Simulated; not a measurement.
# MoPd: which structure is lowest, part 3 of 4

Which of 2 starting structures gives the lowest energy for MoPd? Each is relaxed alike.

DFT r2SCAN, scalar-relativistic, plane waves, PAW. Earlier steps stand in the parts before.

### 4 The relaxation (candidate A)

Contents of input.yaml:

```yaml
crystal:
  lattice:
    - [2.6928164776, 0.0, 0.0]
    - [0.0, 2.6928164776, 0.0]
    - [0.0, 0.0, 4.1208864228]
  atoms:
    - { symbol: Mo, position: [0.5, 0.5, 0.5] }
    - { symbol: Pd, position: [0.0, 0.0, 0.0] }
basis:
  ecutwfc: 500
kpoints:
  mp_grid: { grid: [20, 20, 14] }
hamiltonian:
  xc: r2scan
scf:
  occupations: { method: gaussian, width: 0.1 }
output:
  forces: true
  stress: true
  eigenvalues: true
relax:
  adjacent_minimum: "off"
  f_tol: 0.01
  max_steps: 80
  cell: { stress_tol: 0.05 }
```

Command:

```sh
dft run input.yaml --threads 1 --pin off --max-ram 2560MiB --backend cpu --events-out ev --progress --plain --runs-dir out
```

Output:

```text
Warning: RAYON_NUM_THREADS=1 ignored (pool sized by the plan → 1); use --threads N
Engine: dft, aarch64-unknown-linux-gnu
Pseudopotentials: kind: paw
Pseudopotential: Mo, paw, valence charge 14, recommended cutoff 500 eV (meta_gga), Mo.paw
Pseudopotential: Pd, paw, valence charge 18, recommended cutoff 500 eV (meta_gga), Pd.paw
Functional definition: r2SCAN
  parameter k0 = 0.174
  parameter k1 = 0.065
  parameter a1 = 4.9479
  exchange = r2scan_x(k0 = k0, k1 = k1, a1 = a1)
  correlation = r2scan_c
Crystal: 2 atoms, lattice volume = 29.882 Å³
Basis set: ecut = 500 eV, 755 PW (Γ), exchange–correlation on 80×80×128 points (64 copies of the dense FFT grid, shifted against one another)
Bands: 20, of which v1, the nominal top of the filled ones, is band 16 counted from 1 (15 counted from 0)
Symmetry: 16 space group operations
Space group: P4/mmm (ITA 123), of the structure as read, at distance tolerance 3.1e-5 Å
k-points: 528 of 5600
Non-local potential: Mo, projectors of the file, l = 0: 3, l = 1: 2, l = 2: 2, l = 3: 1
Non-local potential: Pd, projectors of the file, l = 0: 2, l = 1: 2, l = 2: 2, l = 3: 1
PAW form: soft (Blöchl's): semilocal exchange-correlation on the pseudo side does not see the compensation charge
PAW frozen core: Mo, regenerated for the run's functional (the file was generated under x = pbe(κ = 0.804, μ = 0.2195149727645171), c = pbe(β = 0.06672455060314922))
PAW frozen core: Pd, regenerated for the run's functional (the file was generated under x = pbe(κ = 0.804, μ = 0.2195149727645171), c = pbe(β = 0.06672455060314922))
PAW one-centre angular grid: Mo, 590 points (default); XC on 160 Gauss nodes
PAW one-centre angular grid: Pd, 590 points (default); XC on 160 Gauss nodes
Initial density: superposition of atomic densities (neutral atoms: chi_scale 0, normalization atom), corrected by the library's trained network
Initial wavefunctions: pseudopotential atomic-orbital guess
Functional: x = r2scan, c = r2scan; τ floored in thin density (d = 2e-4 eV/Å³)
SCF iter   1: F=—  HF=-11953.230244 eV  |F-HF|=—  |Δ(HF+E_count)|=         —  Δρ=1.95e-2  dr2=1.69e-1  dr2_τ=3.71e-2  ethr=1.77e-3  ⟨swp⟩=5.2  Hψ=46104  notcnv=0
preconditioner: auto → none  [metal: Δε(μ)=0.004 eV  Ē_g=6.408 eV  σ=0.100 eV  W_gap=0.02  n_scr=6 (ndim 8)  ℏωp=27.2 eV  f_vac=0.000  D(μ)=2.05/eV (n_scr^D=20)  sad-step TF]
SCF iter   2: F=—  HF=-11953.235752 eV  |F-HF|=—  |Δ(HF+E_count)|=   5.51e-3  Δρ=9.90e-3  dr2=1.53e-2  dr2_τ=7.12e-3  ethr=5.28e-4  ⟨swp⟩=2.0  Hψ=16270  notcnv=0  defer=24
SCF iter   3: F=—  HF=-11953.234462 eV  |F-HF|=—  |Δ(HF+E_count)|=   1.29e-3  Δρ=3.70e-3  dr2=2.25e-3  dr2_τ=2.32e-4  ethr=4.79e-5  ⟨swp⟩=2.0  Hψ=17115  notcnv=0  defer=24
SCF iter   4: F=—  HF=-11953.234625 eV  |F-HF|=—  |Δ(HF+E_count)|=   1.63e-4  Δρ=1.50e-3  dr2=4.06e-4  dr2_τ=3.22e-5  ethr=7.03e-6  ⟨swp⟩=1.0  Hψ=10535  notcnv=0  defer=24
SCF iter   5: F=—  HF=-11953.234689 eV  |F-HF|=—  |Δ(HF+E_count)|=   6.39e-5  Δρ=3.09e-4  dr2=1.20e-5  dr2_τ=2.43e-6  ethr=1.27e-6  ⟨swp⟩=2.6  Hψ=16766  notcnv=0  defer=24
SCF iter   6: F=—  HF=-11953.234698 eV  |F-HF|=—  |Δ(HF+E_count)|=   9.34e-6  Δρ=7.28e-5  dr2=1.65e-6  dr2_τ=1.18e-7  ethr=3.74e-8  ⟨swp⟩=2.0  Hψ=14668  notcnv=0  defer=24
SCF iter   7: F=—  HF=-11953.234699 eV  |F-HF|=—  |Δ(HF+E_count)|=   2.59e-7  Δρ=2.73e-5  dr2=1.65e-7  dr2_τ=6.67e-9  ethr=5.15e-9  ⟨swp⟩=2.3  Hψ=14362  notcnv=0  defer=24
SCF iter   8: F=-11953.234699 eV  HF=-11953.234699 eV  |F-HF|=5.03e-9  |Δ(HF+E_count)|=   2.37e-8  Δρ=4.37e-6  dr2=8.47e-9  dr2_τ=3.18e-10  ethr=3.13e-10  ⟨swp⟩=4.4  Hψ=37224  notcnv=0
SCF 1 converged in 8 iterations: F = -11953.234699 eV  dr2 = 8.47e-9
relax step   1: F+E_penalty+E_count = -11953.23469858 eV  Δ(F+E_penalty+E_count) = +0.000e0 eV  max|allowed force component| = 1.021e-29 eV/Å  Δτ_max = 0.0000 Å  P = +0.818 GPa  Ω = 29.882 Å³  (8 SCF iters, dr2 threshold 1.00e-7 eV, accepted)
Crystal: 2 atoms, lattice volume = 30.117 Å³
Initial density: handed on by an earlier stage of this run
Initial wavefunctions: those handed on with the density
iter 1 solved again at ethr=1.15e-5 eV; its pass at ethr=3.10e-3 eV (dr2=3.68e-3 eV) is discarded
SCF iter   1: F=—  HF=-11953.231050 eV  |F-HF|=—  |Δ(HF+E_count)|=         —  Δρ=2.72e-3  dr2=4.01e-3  dr2_τ=2.55e-3  ethr=1.15e-5  ⟨swp⟩=1.0  Hψ=45489  notcnv=0
preconditioner: auto → none  [metal: Δε(μ)=0.002 eV  Ē_g=6.255 eV  σ=0.100 eV  W_gap=0.01  n_scr=6 (ndim 8)  ℏωp=27.1 eV  f_vac=0.000  D(μ)=2.02/eV (n_scr^D=20)]
SCF iter   2: F=—  HF=-11953.238452 eV  |F-HF|=—  |Δ(HF+E_count)|=   7.40e-3  Δρ=8.14e-3  dr2=3.56e-2  dr2_τ=2.15e-3  ethr=1.15e-5  ⟨swp⟩=2.0  Hψ=17775  notcnv=0  recentre
SCF iter   3: F=—  HF=-11953.234228 eV  |F-HF|=—  |Δ(HF+E_count)|=   4.22e-3  Δρ=4.70e-4  dr2=3.28e-5  dr2_τ=6.13e-6  ethr=1.15e-5  ⟨swp⟩=2.0  Hψ=14821  notcnv=0
SCF iter   4: F=—  HF=-11953.234228 eV  |F-HF|=—  |Δ(HF+E_count)|=   5.16e-7  Δρ=2.66e-4  dr2=7.92e-6  dr2_τ=1.61e-6  ethr=1.03e-7  ⟨swp⟩=2.4  Hψ=19564  notcnv=0
SCF iter   5: F=—  HF=-11953.234235 eV  |F-HF|=—  |Δ(HF+E_count)|=   7.22e-6  Δρ=1.24e-4  dr2=4.55e-6  dr2_τ=1.31e-7  ethr=2.47e-8  ⟨swp⟩=2.0  Hψ=19023  notcnv=0
SCF iter   6: F=—  HF=-11953.234234 eV  |F-HF|=—  |Δ(HF+E_count)|=   5.93e-7  Δρ=6.09e-5  dr2=1.14e-6  dr2_τ=6.35e-8  ethr=1.42e-8  ⟨swp⟩=2.0  Hψ=14644  notcnv=0
SCF iter   7: F=-11953.234234 eV  HF=-11953.234234 eV  |F-HF|=1.23e-7  |Δ(HF+E_count)|=   1.91e-7  Δρ=2.36e-5  dr2=1.69e-7  dr2_τ=6.98e-9  ethr=6.25e-10  ⟨swp⟩=2.5  Hψ=38195  notcnv=0
SCF 2 converged in 7 iterations: F = -11953.234234 eV  dr2 = 1.69e-7
relax step   2: F+E_penalty+E_count = -11953.23423402 eV  Δ(F+E_penalty+E_count) = +4.646e-4 eV  max|allowed force component| = 5.167e-29 eV/Å  Δτ_max = 0.0000 Å  P = -1.123 GPa  Ω = 30.117 Å³  energy of the carried Pulay correction = -2.512e-4 eV  (7 SCF iters, dr2 threshold 2.00e-7 eV, rejected (line search))
Crystal: 2 atoms, lattice volume = 29.980 Å³
iter 1 solved again at ethr=3.93e-6 eV; its pass at ethr=3.10e-3 eV (dr2=1.26e-3 eV) is discarded
SCF iter   1: F=—  HF=-11953.233825 eV  |F-HF|=—  |Δ(HF+E_count)|=         —  Δρ=1.56e-3  dr2=1.34e-3  dr2_τ=8.42e-4  ethr=3.93e-6  ⟨swp⟩=1.0  Hψ=44135  notcnv=0
preconditioner: auto → none  [metal: Δε(μ)=0.002 eV  Ē_g=6.277 eV  σ=0.100 eV  W_gap=0.01  n_scr=6 (ndim 8)  ℏωp=27.1 eV  f_vac=0.000  D(μ)=1.98/eV (n_scr^D=20)]
SCF iter   2: F=—  HF=-11953.236276 eV  |F-HF|=—  |Δ(HF+E_count)|=   2.45e-3  Δρ=4.67e-3  dr2=1.17e-2  dr2_τ=7.09e-4  ethr=3.93e-6  ⟨swp⟩=2.0  Hψ=17749  notcnv=0  recentre
SCF iter   3: F=—  HF=-11953.234860 eV  |F-HF|=—  |Δ(HF+E_count)|=   1.42e-3  Δρ=2.80e-4  dr2=1.16e-5  dr2_τ=1.94e-6  ethr=3.93e-6  ⟨swp⟩=2.0  Hψ=14819  notcnv=0
SCF iter   4: F=—  HF=-11953.234860 eV  |F-HF|=—  |Δ(HF+E_count)|=   5.07e-7  Δρ=1.42e-4  dr2=2.25e-6  dr2_τ=4.98e-7  ethr=3.62e-8  ⟨swp⟩=2.3  Hψ=18110  notcnv=0
SCF iter   5: F=—  HF=-11953.234865 eV  |F-HF|=—  |Δ(HF+E_count)|=   4.99e-6  Δρ=7.50e-5  dr2=1.73e-6  dr2_τ=5.43e-8  ethr=7.05e-9  ⟨swp⟩=2.0  Hψ=19006  notcnv=0
SCF iter   6: F=—  HF=-11953.234865 eV  |F-HF|=—  |Δ(HF+E_count)|=   2.12e-7  Δρ=3.34e-5  dr2=3.48e-7  dr2_τ=1.72e-8  ethr=5.41e-9  ⟨swp⟩=2.0  Hψ=14443  notcnv=0
SCF iter   7: F=—  HF=-11953.234865 eV  |F-HF|=—  |Δ(HF+E_count)|=   5.64e-8  Δρ=1.18e-5  dr2=4.28e-8  dr2_τ=1.37e-9  ethr=1.09e-9  ⟨swp⟩=2.5  Hψ=15884  notcnv=0
SCF iter   8: F=—  HF=-11953.234865 eV  |F-HF|=—  |Δ(HF+E_count)|=   6.29e-9  Δρ=5.32e-6  dr2=8.68e-9  dr2_τ=3.72e-10  ethr=1.34e-10  ⟨swp⟩=1.8  Hψ=13974  notcnv=0
SCF iter   9: F=—  HF=-11953.234865 eV  |F-HF|=—  |Δ(HF+E_count)|=   1.47e-9  Δρ=8.11e-7  dr2=1.99e-10  dr2_τ=6.95e-12  ethr=2.71e-11  ⟨swp⟩=2.1  Hψ=13819  notcnv=0
SCF iter  10: F=-11953.234865 eV  HF=-11953.234865 eV  |F-HF|=0.00e0  |Δ(HF+E_count)|=  1.82e-11  Δρ=6.51e-8  dr2=1.27e-12  dr2_τ=1.43e-13  ethr=1.00e-12  ⟨swp⟩=4.1  Hψ=51369  notcnv=0
SCF 3 converged in 10 iterations: F = -11953.234865 eV  dr2 = 1.27e-12
relax step   3: F+E_penalty+E_count = -11953.23486468 eV  Δ(F+E_penalty+E_count) = -1.661e-4 eV  max|allowed force component| = 4.930e-32 eV/Å  Δτ_max = 0.0000 Å  P = -0.012 GPa  Ω = 29.980 Å³  energy of the carried Pulay correction = -1.053e-4 eV  (10 SCF iters, accepted)
Initial wavefunctions: pseudopotential atomic-orbital guess (no wavefunctions were taken with the density)
iter 1 solved again at ethr=1.05e-8 eV; its pass at ethr=3.10e-3 eV (dr2=3.36e-6 eV) is discarded
SCF iter   1: F=—  HF=-11953.234972 eV  |F-HF|=—  |Δ(HF+E_count)|=         —  Δρ=1.46e-5  dr2=8.23e-9  dr2_τ=6.39e-8  ethr=1.05e-8  ⟨swp⟩=4.1  Hψ=78631  notcnv=0
preconditioner: auto → none  [metal: Δε(μ)=0.005 eV  Ē_g=6.281 eV  σ=0.100 eV  W_gap=0.03  n_scr=6 (ndim 8)  ℏωp=27.1 eV  f_vac=0.000  D(μ)=2.00/eV (n_scr^D=20)]
SCF iter   2: F=—  HF=-11953.234972 eV  |F-HF|=—  |Δ(HF+E_count)|=   9.46e-9  Δρ=7.32e-6  dr2=4.28e-9  dr2_τ=2.36e-9  ethr=2.57e-11  ⟨swp⟩=2.1  Hψ=18503  notcnv=0
SCF iter   3: F=—  HF=-11953.234972 eV  |F-HF|=—  |Δ(HF+E_count)|=   9.03e-9  Δρ=9.97e-6  dr2=5.31e-8  dr2_τ=2.88e-9  ethr=1.34e-11  ⟨swp⟩=2.0  Hψ=14917  notcnv=0  recentre
SCF iter   4: F=—  HF=-11953.234972 eV  |F-HF|=—  |Δ(HF+E_count)|=   6.15e-9  Δρ=9.50e-7  dr2=1.67e-10  dr2_τ=7.77e-11  ethr=1.34e-11  ⟨swp⟩=2.0  Hψ=17214  notcnv=0
SCF iter   5: F=-11953.234972 eV  HF=-11953.234972 eV  |F-HF|=1.09e-11  |Δ(HF+E_count)|=  6.55e-11  Δρ=3.74e-7  dr2=1.11e-11  dr2_τ=7.99e-12  ethr=1.00e-12  ⟨swp⟩=4.4  Hψ=46609  notcnv=0
SCF 4 converged in 5 iterations: F = -11953.234972 eV  dr2 = 1.11e-11
relax step   4: F+E_penalty+E_count = -11953.23497195 eV  Δ(F+E_penalty+E_count) = -1.073e-4 eV  max|allowed force component| = 1.578e-30 eV/Å  Δτ_max = 0.0000 Å  P = -0.010 GPa  Ω = 29.980 Å³  stress off target by 4.28e-2 GPa  SCF on the basis re-selected at this cell (its energy is not comparable with the rows above)  (5 SCF iters)
basis re-selected at this cell: Δ(F+E_penalty+E_count) = -1.073e-4 eV, ΔP = +0.002 GPa vs the last step (what re-selecting the basis moved, of the pressure what is left beyond the Pulay correction that the steps carried, after the strain that the cell walked since its last selection, with what the two solves' SCF thresholds leave and, on support functions, any second-order correction that the steps lacked; it is no measure of the basis error at this ecutwfc). This SCF's stress stands 4.28e-2 GPa from its target on what of the cell is left free (relax.cell.stress_tol is 5.00e-2 GPa) and its largest allowed force component is 1.58e-30 eV/Å (relax.f_tol is 1.00e-2 eV/Å): within both
SCF converged after 5 iterations
Free energy (F): -11953.234972 eV
Harris-Foulkes:  -11953.234972 eV  (|F-HF|=1.09e-11)
Internal energy: -11953.224985 eV  (E = F + TS)
E sigma→0 (E₀):  -11953.229979 eV
Entropy (-TS):   -0.009987 eV (-4.993 meV/atom)
Fermi energy:    21.070746 eV
--- Per-component energies (eV) ---
  E_band       = -214.992033
  E_kinetic    = 954.394112
  E_local      = -2597.556259  (includes V_loc(G=0)·N_el)
  E_nonlocal   = 358.238179
  E_hartree    = 1008.003974
  E_xc         = -339.309467
  E_vxc        = -490.067727  (∫ρ·V_xc dr)
  E_paw        = -6988.065372  (= ΣΔE_a)
  E_vpaw       = -490.448386  (= ΣTr[D̂ρ^β])
  E_aug_tail   = 0.000119  (compensation charges beyond the density's cutoff)
  E_vtau       = 34.439894  (kinetic-family band-sum trace: ∫τ·v_τ [+ j·A + Jᵃ·Aᵃ] dr)
  E_ewald      = -4348.256982
  E_core_change = -0.673290  (= ΣΔE_core)
  E_smearing   = -0.009987  (= −TS)
  E_closure    = -0.000000  (closes the sum)
  Σ components = -11953.234972   (vs F -11953.234972, Δ=0.00e0)
--- Forces (eV/Å), atoms counted from 1 ---
  atom   1  Mo     0.00000000     0.00000000     0.00000000
  atom   2  Pd     0.00000000     0.00000000     0.00000000
  max |Σ_I F_I| component: 3.16e-30 eV/Å
--- Stress (GPa, compression-positive) ---
        0.006626       0.000000       0.000000
        0.000000       0.006626       0.000000
        0.000000       0.000000      -0.042809
  P = ⅓ Tr σ = -0.0099 GPa (-0.099 kbar)
--- Band table (eV; the first three rows and the last of 528) ---
  k-point 0: bands = ["-66.4614", "-42.1318", "-31.4172", "-31.1453", "-31.1453", "-15.4824", "-14.8303", "-14.8303", "13.0905", "14.7424", "15.1483", "17.9889", "17.9889", "18.0133", "19.4921", "19.9758", "23.2554", "23.7139", "23.7139", "24.5548"]
  k-point 1: bands = ["-66.4614", "-42.1319", "-31.4169", "-31.1453", "-31.1453", "-15.4842", "-14.8304", "-14.8304", "13.1546", "14.7729", "15.1687", "17.9790", "18.0108", "18.0108", "19.4944", "19.9083", "23.0561", "23.6473", "23.6473", "24.5496"]
  k-point 2: bands = ["-66.4614", "-42.1322", "-31.4159", "-31.1452", "-31.1452", "-15.4891", "-14.8307", "-14.8307", "13.3437", "14.8614", "15.2282", "17.8809", "18.0739", "18.0739", "19.5010", "19.7088", "22.5336", "23.4626", "23.4626", "24.5350"]
  k-point 527: bands = ["-66.4100", "-41.8522", "-31.4002", "-31.4002", "-31.3564", "-15.8107", "-15.8107", "-15.2491", "15.5012", "16.3436", "16.6172", "16.6172", "18.3657", "18.4030", "18.4030", "20.6809", "22.2649", "26.2538", "30.5268", "31.0668"]
--- Relaxed structure (3 steps of the walk, 2 accepted, 1 SCFs on fresh bases) ---
  F+E_penalty+E_count = -11953.23497195 eV   max|allowed force component| = 1.578e-30 eV/Å   (the final SCF, on the basis selected at the relaxed cell)
  cell:  # Å, volume = 29.9804 Å³
    - [2.6967762186710744, -4.1781676743783415e-35, 0.0]
    - [-4.1781676743783415e-35, 2.6967762186710744, 0.0]
    - [0.0, 0.0, 4.1223813022910925]
  atoms:
    - { symbol: Mo, position: [0.5, 0.5, 0.49999999999999994] }
    - { symbol: Pd, position: [5.026911708464872e-88, -2.7937900365076998e-37, 0.0] }
```

Run time: 1.9 min. Hardware: 1 thread of Arm Neoverse V2, shared host; peak memory 0.66 GiB.

Step by step:

```csv
step,energy from step 1 (eV/cell),largest force component (eV/Å),pressure (GPa),volume (Å³)
1,0.0000,0.0000,0.82,29.88
2,0.0005,0.0000,-1.12,30.12
3,-0.0002,0.0000,-0.01,29.98
4,-0.0003,0.0000,-0.01,29.98
```

Step 1 is the start. Step 4 repeats the geometry before it on a plane-wave basis chosen anew for that cell, so its energy need not be comparable with the rows above. Step 2 was tried and not accepted.

|  | before | after | change |
| --- | --- | --- | --- |
| a (Å) | 2.693 | 2.697 | +0.1 % |
| b (Å) | 2.693 | 2.697 | +0.1 % |
| c (Å) | 4.121 | 4.122 | 0.0 % |
| volume (Å³/atom) | 14.94 | 14.99 | +0.3 % |
| shortest distance (Å) | 2.693 | 2.697 | +0.1 % |
| space group (0.01 Å) | P4/mmm | P4/mmm | same |

Forces and stress were held to the start's 16 operations: a distortion of lower symmetry was not tested.

### 5 A further run, with the input changed

Contents of input.yaml:

```yaml
crystal:
  lattice:
    - [2.6967762187, 0.0, 0.0]
    - [0.0, 2.6967762187, 0.0]
    - [0.0, 0.0, 4.1223813023]
  atoms:
    - { symbol: Mo, position: [0.5, 0.5, 0.5] }
    - { symbol: Pd, position: [0.0, 0.0, 0.0] }
basis:
  ecutwfc: 500
kpoints:
  mp_grid: { grid: [20, 20, 14] }
hamiltonian:
  xc: r2scan
  pseudopotentials: { kind: nc }
scf:
  occupations: { method: gaussian, width: 0.1 }
  max_iter: 60
output:
  forces: true
  eigenvalues: true
  stress: true
magnetization:
  spin_polarized: true
  spin_orbit: true
```

Command:

```sh
dft run input.yaml --threads 1 --pin off --max-ram 2560MiB --backend cpu --events-out ev --progress --plain --runs-dir out
```

Output:

```text
Error: 2 input errors — fix all and re-run
  1. inconsistent input (magnetization.spin_orbit, magnetization.noncollinear): true requires noncollinear: true — spin–orbit coupling acts on 2-spinor wavefunctions; set both flags
  2. inconsistent input (magnetization.spin_orbit, hamiltonian.pseudopotentials.kind): true requires a fully-relativistic hamiltonian.pseudopotentials.kind (nc_fr or paw_fr), or kind: all_electron without datasets and paw, which then solves Dirac's equation on LAPW. paw_fr resolves this project's PAW files (source: dft) by j as it reads them
```

Run time: 0.02 s. Hardware: 1 thread of Arm Neoverse V2, shared host; peak memory 0.031 GiB.

### 6 Why it ended so

Nothing was computed: the input was turned down at the start. It says: «2 input errors — fix all and re-run 1. inconsistent input (magnetization.spin_orbit, magnetization.noncollinear): true requires noncollinear: true — spin–orbit coupling acts on 2-spinor wavefunctions; set both flags»

Look at the input: magnetization.spin_orbit is true. The potentials chosen hold no spin-orbit term, or the run isn't non-collinear.

Remedy: delete magnetization.spin_orbit (the default then holds).

### 7 Candidate B: caesium chloride type (Pm-3m, No. 221)

Symmetry: Pm-3m, No. 221, cubic system. Conventional cell: a = 3.152 Å, b = 3.152 Å, c = 3.152 Å, α = 90.00°, β = 90.00°, γ = 90.00°. Mo (site symmetry m-3m) has 8 Pd at 2.73 Å as nearest neighbours. Around Pd (site symmetry m-3m) lie 8 Mo at 2.73 Å.

```xyz
2
Lattice="3.1519 0.0000 0.0000 0.0000 3.1519 0.0000 0.0000 0.0000 3.1519" Properties=species:S:1:pos:R:3 pbc="T T T"
Mo    0.0000    0.0000    0.0000
Pd    1.5759    1.5759    1.5759
```

### 8 A first look at the start (candidate B)

Contents of input.yaml:

```yaml
crystal:
  lattice:
    - [3.1518862381, 0.0, 0.0]
    - [0.0, 3.1518862381, 0.0]
    - [0.0, 0.0, 3.1518862381]
  atoms:
    - { symbol: Mo, position: [0.0, 0.0, 0.0] }
    - { symbol: Pd, position: [0.5, 0.5, 0.5] }
basis:
  ecutwfc: 500
kpoints:
  mp_grid: { grid: [6, 6, 6] }
hamiltonian:
  xc: r2scan
scf:
  occupations: { method: gaussian, width: 0.1 }
  lower_state_search: "off"
output:
  forces: true
  stress: true
  eigenvalues: true
```

Command:

```sh
dft run input.yaml --threads 1 --pin off --max-ram 2560MiB --backend cpu --events-out ev --progress --plain --runs-dir out
```

Output, cut to the lines that bear on the results:

```text
Warning: RAYON_NUM_THREADS=1 ignored (pool sized by the plan → 1); use --threads N
[...]
[... 4 set-up lines as earlier in the session ...]
[...]
Crystal: 2 atoms, lattice volume = 31.312 Å³
[...]
--- Stress (GPa, compression-positive) ---
       -2.357888       0.000000       0.000000
        0.000000      -2.357888       0.000000
        0.000000       0.000000      -2.357888
  P = ⅓ Tr σ = -2.3579 GPa (-23.579 kbar)
--- Band table (eV; the first three rows and the last of 20) ---
  k-point 0: bands = ["-67.3364", "-43.1564", "-32.2001", "-32.2001", "-32.2001", "-16.3334", "-16.3334", "-16.3334", "12.2241", "14.0690", "14.0690", "16.7031", "16.7031", "16.7031", "19.8415", "19.8415", "22.2990", "22.2990", "22.2990", "28.9207"]
[...]
```

Run time: 2 s. Hardware: 1 thread of Arm Neoverse V2, shared host; peak memory 0.34 GiB.

Read-out: pressure -2.4 GPa, largest force 0.00 eV/Å, gap on this mesh none (metal). The gap decides the next run's mesh: 18×18×18 points.

(Continued in part 4 of 4.)
